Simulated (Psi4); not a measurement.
**CaH (SMILES [CaH]): UB2PLYP/def2-TZVPP (density fitting for correlation)**

What is the vertical ionisation energy of CaH at UB2PLYP/def2-TZVPP (density fitting for correlation)? 

Program for the calculation: Psi4 1.11.

### 1 The molecule

CaH: 2 atoms, total charge 0, spin state doublet. SMILES: `[CaH]`. Geometry: relaxed at PBE0-D4/def2-TZVP.

Bond lengths: Ca1–H2 1.990 Å.

### 2 A single-point energy at UB2PLYP/def2-TZVPP (density fitting for correlation)

Input file calc.in:

```
memory 2200 mb

molecule system {
  0 2
  Ca     0.000000     0.000000     0.020040
  H      0.000000     0.000000     2.009840
  units angstrom
  symmetry c1
  no_reorient
  no_com
}

set globals {
  basis def2-TZVPP
  reference uks
  puream true
  e_convergence 1e-09
  d_convergence 1e-08
  scf_type pk
  dft_radial_points 99
  dft_spherical_points 590
  num_frozen_docc 5
  maxiter 100
}

E = energy('b2plyp')
```

Run with:

```
$ psi4 calc.in calc.out -n 1
```

calc.out:

```text
[...]
  Running in c1 symmetry.
[...]
  Nuclear repulsion =    5.318898488993868
[...]
  Multiplicity = 2
[...]
  Nalpha       = 11
  Nbeta        = 10
[...]
    Number of basis functions: 50
[...]
   @UKS iter   1:  -677.87307015728436   -3.38238e-01   3.51446e-03 ADIIS/DIIS
[...]
   @UKS iter  12:  -677.90755056171486   -2.38742e-12   5.96261e-09 DIIS
[...]
   @S^2 Observed:                7.528065504E-01
[...]
    Orbital Energies [Eh]
    ---------------------
    Alpha Occupied:
       1A   -147.044220     2A    -16.001378     3A    -12.998150
       4A    -12.998150     5A    -12.997354     6A     -1.985922
       7A     -1.189589     8A     -1.189589     9A     -1.183948
      10A     -0.282941    11A     -0.167636
    Alpha Virtual:
      12A     -0.017647    13A     -0.017647    14A      0.009793
      15A      0.040360    16A      0.040360    17A      0.049705
      18A      0.049705    19A      0.075627    20A      0.099752
      21A      0.125492    22A      0.125492    23A      0.219317
      24A      0.239036    25A      0.239036    26A      0.246140
[...]
  @UKS Final Energy:  -677.90755056171486
   => Energetics <=
    Nuclear Repulsion Energy =              5.3188984889938684
    One-Electron Energy =                -938.2423329708756228
    Two-Electron Energy =                 272.3642457021464907
    DFT Exchange-Correlation Energy =     -17.3483617819796230
    Empirical Dispersion Energy =           0.0000000000000000
    VV10 Nonlocal Energy =                  0.0000000000000000
    Total Energy =                       -677.9075505617148565
[...]
 Multipole Moments:
 ------------------------------------------------------------------------------------
     Multipole            Electronic (a.u.)      Nuclear  (a.u.)        Total (a.u.)
 ------------------------------------------------------------------------------------
 L = 1.  Multiply by 2.5417464519 to convert [e a0] to [Debye]
 Dipole X            :         -0.0000000            0.0000000           -0.0000000
 Dipole Y            :          0.0000000            0.0000000            0.0000000
 Dipole Z            :         -5.5456247            4.5554494           -0.9901753
 Magnitude           :                                                    0.9901753
[...]
```

Run time: 14 s. Hardware: 1 thread of Intel Xeon at 2.50GHz (Skylake/Cascade Lake), shared host; peak memory 0.39 GiB.

### 3 The singlet cation at the same level

Input file cah.json:

```json
{
 "schema_name": "qcschema_input",
 "schema_version": 1,
 "molecule": {
  "schema_name": "qcschema_molecule",
  "schema_version": 2,
  "symbols": ["Ca", "H"],
  "geometry": [0.0, 0.0, 0.03787011, 0.0, 0.0, 3.79804715],
  "molecular_charge": 1,
  "molecular_multiplicity": 1,
  "fix_symmetry": "c1"
 },
 "driver": "energy",
 "model": {
  "method": "b2plyp",
  "basis": "def2-TZVPP"
 },
 "keywords": {
  "puream": true,
  "e_convergence": 1e-09,
  "d_convergence": 1e-08,
  "scf_type": "pk",
  "dft_radial_points": 99,
  "dft_spherical_points": 590,
  "num_frozen_docc": 5
 }
}
```

Run with:

```
$ psi4 --qcschema cah.json -n 1 --memory 2200MB
```

stdout:

```text
[...]
  Running in c1 symmetry.
[...]
  Nuclear repulsion =    5.318898495268723
[...]
  Multiplicity = 1
[...]
  Nalpha       = 10
  Nbeta        = 10
[...]
    Number of basis functions: 50
[...]
   @RKS iter   1:  -677.66126545300222   -1.26434e-01   3.73493e-03 DIIS/ADIIS
[...]
   @RKS iter  10:  -677.70188776449913   -2.84217e-12   1.57217e-09 DIIS
[...]
    Orbital Energies [Eh]
    ---------------------
    Doubly Occupied:
       1A   -147.292558     2A    -16.246365     3A    -13.243734
       4A    -13.243633     5A    -13.243633     6A     -2.224581
       7A     -1.430119     8A     -1.430119     9A     -1.420457
      10A     -0.460513
[...]
  @RKS Final Energy:  -677.70188776449913
   => Energetics <=
    Nuclear Repulsion Energy =              5.3188984952687228
    One-Electron Energy =                -933.2817714143750436
    Two-Electron Energy =                 267.5331000010698403
    DFT Exchange-Correlation Energy =     -17.2721148464627596
    Empirical Dispersion Energy =           0.0000000000000000
    VV10 Nonlocal Energy =                  0.0000000000000000
    Total Energy =                       -677.7018877644991335
[...]
 Multipole Moments:
 ------------------------------------------------------------------------------------
     Multipole            Electronic (a.u.)      Nuclear  (a.u.)        Total (a.u.)
 ------------------------------------------------------------------------------------
 L = 1.  Multiply by 2.5417464519 to convert [e a0] to [Debye]
 Dipole X            :         -0.0000000            0.0000000           -0.0000000
 Dipole Y            :         -0.0000000            0.0000000           -0.0000000
 Dipole Z            :         -3.9370607            1.8177605           -2.1193001
 Magnitude           :                                                    2.1193001
[...]
```

The result, in JSON:

```text
{
 "driver": "energy",
 "model": {
  "method": "b2plyp",
  "basis": "def2-TZVPP"
 },
 "success": true,
 "return_result": -677.7661983553321,
 "properties": {
  "calcinfo_nbasis": 50,
  "calcinfo_nmo": 50,
  "calcinfo_nalpha": 10,
  "calcinfo_nbeta": 10,
  "calcinfo_natom": 2,
  "nuclear_repulsion_energy": 5.318898495268723,
  "return_energy": -677.7661983553321,
  "scf_one_electron_energy": -933.281771414375,
  "scf_two_electron_energy": 267.53310000106984,
  "scf_xc_energy": -17.27211484646276,
  "scf_dipole_moment": [-1.0323010284078958e-14, -4.983536068048193e-15, -2.119300112528656],
  "scf_total_energy": -677.7018877644991,
  "scf_iterations": 10
 }
}
```

Wall time 9.3 s (1 thread of Intel Xeon at 2.50GHz (Skylake/Cascade Lake), shared host); peak memory 0.39 GiB.

### 4 Outcome

Level: UB2PLYP/def2-TZVPP (density fitting for correlation), 5 core orbitals frozen.

| quantity | value |
| --- | --- |
| doublet CaH: total energy | -677.97457 Eh |
| doublet CaH: HOMO energy (SCF part's orbitals) (highest over α and β) | -4.56 eV |
| doublet CaH: LUMO energy (SCF part's orbitals) (lowest over α and β) | -1.17 eV |
| doublet CaH: ⟨S²⟩ | 0.753 |
| singlet cation: total energy | -677.76620 Eh |
| singlet cation: HOMO energy (SCF part's orbitals) | -12.53 eV |
| singlet cation: LUMO energy (SCF part's orbitals) | -6.59 eV |
| singlet cation: HOMO–LUMO gap (SCF part's orbitals) | 5.94 eV |
| vertical ionisation energy (to the singlet cation) | 5.670 eV |

The vertical ionisation energy comes to 5.67 eV (547 kJ/mol). 
